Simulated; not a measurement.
# H₆NSbSi, SMILES [NH2][SbH][SiH3]: harmonic frequencies at the relaxed geometry

Run with the DFT code, driven from Python.

`freq_h6nsbsi.py`
```python
'''Vibrations of H6NSbSi.'''

import dft as az
from ase import Atoms
from ase.thermochemistry import IdealGasThermo
import numpy as np

atoms = Atoms(['N', 'Sb', 'Si', 'H', 'H', 'H', 'H', 'H', 'H'], positions=[
    (0.0521, 0.499, -1.8831),
    (1.0993, 1.0948, -0.202),
    (0.0268, -0.7317, 1.1689),
    (0.3942, -0.4045, -2.1644),
    (-0.9935, 0.4558, -1.6191),
    (-0.1292, 2.269, 0.2939),
    (0.6441, -2.029, 0.7788),
    (-1.3567, -0.7192, 0.9624),
    (0.3512, -0.4806, 2.6475),
])
geometry = az.Crystal.molecule_from_ase(atoms)

model = geometry.calculation()
model = model.basis(gaussian='def2-SVP')
model = model.functional('pbe')
symbols = [site.symbol for site in geometry.cartesian_sites]
start = np.array([site.position_ang for site in geometry.cartesian_sites], dtype=float)
rep = model.relax(force_tolerance=0.003, max_steps=100).run(threads=1).report
end = np.array(rep['positions_ang'])

print('final positions (A) and the move of each atom')
for symbol, xyz, old in zip(symbols, end, start):
    print(f'{symbol:2s} {xyz[0]:10.5f} {xyz[1]:10.5f} {xyz[2]:10.5f}   {np.linalg.norm(xyz - old):7.4f}')

# same settings at the minimum
minimum = az.Crystal.molecule()
for symbol, place in zip(symbols, end):
    minimum = minimum.atom(symbol, place.tolist())
vibrating = (
    minimum.calculation()
    .basis(gaussian='def2-SVP')
    .functional('pbe')
    .phonons(temperatures=(298.15, 498.15, 100))
)
vib = vibrating.run(threads=1).report['vibrations']
sums = vib['harmonic_sums']
modes = [m['omega_inv_cm'] for m in sums['modes_at_gamma'] if m['rigid_motion'] == 'no']
print('frequencies (1/cm):', ' '.join(f'{w:.0f}' for w in modes))
print('imaginary modes:', sum(w < 0 for w in modes), ' zero-point energy:', round(sums['zero_point_energy_ev'], 4), 'eV')
# rigid rotor and ideal gas, symmetry number taken as one
gas = IdealGasThermo(vib_energies=[w / 8065.544 for w in modes if w > 0], geometry='linear' if len(modes) == 3 * len(symbols) - 5 else 'nonlinear',
                     atoms=Atoms(symbols, positions=end), symmetrynumber=1, spin=0.0)
print(f'H(298 K) - E = {gas.get_enthalpy(298.15, verbose=False):.4f} eV')
print(f'S(298 K, 1 bar) = {96485.33 * gas.get_entropy(298.15, 1e5, verbose=False):.1f} J/(mol K) with symmetry number 1')
```

Running `python freq_h6nsbsi.py` prints:
```text
final positions (A) and the move of each atom
N    -0.03289    0.64160   -1.99187    0.1985
Sb    1.11699    1.04681   -0.27580    0.0898
Si    0.04343   -0.74096    1.31665    0.1490
H     0.44638   -0.10320   -2.51988    0.4689
H    -0.95068    0.25121   -1.73118    0.2372
H    -0.01688    2.22745    0.30570    0.1203
H     0.60953   -2.09908    0.98604    0.2215
H    -1.45092   -0.80979    1.12111    0.2056
H     0.32334   -0.46044    2.77212    0.1293
frequencies (1/cm): 89 109 191 283 381 450 497 585 631 705 827 892 901 909 1495 1861 2132 2151 2154 3386 3487
imaginary modes: 0  zero-point energy: 1.4951 eV
H(298 K) - E = 1.7059 eV
S(298 K, 1 bar) = 347.0 J/(mol K) with symmetry number 1
```

Notes:
- The frequencies are harmonic and unscaled, in a modest basis. The result belongs to the one conformer reached from this start, and soft torsions count as harmonic oscillators.
- def2 sets replace the cores of elements past krypton by effective core potentials.
- The entropy takes a symmetry number of 1; a symmetric molecule's is lower by R ln(sigma).
- The whole script took 2.2 min on 1 thread of Arm Neoverse V1 (shared host), peak memory 0.24 GiB.

(A comment or docstring line of the script was reworded after the run, the code is as it ran; lines on the test bed's own set-up are left out of the output.)
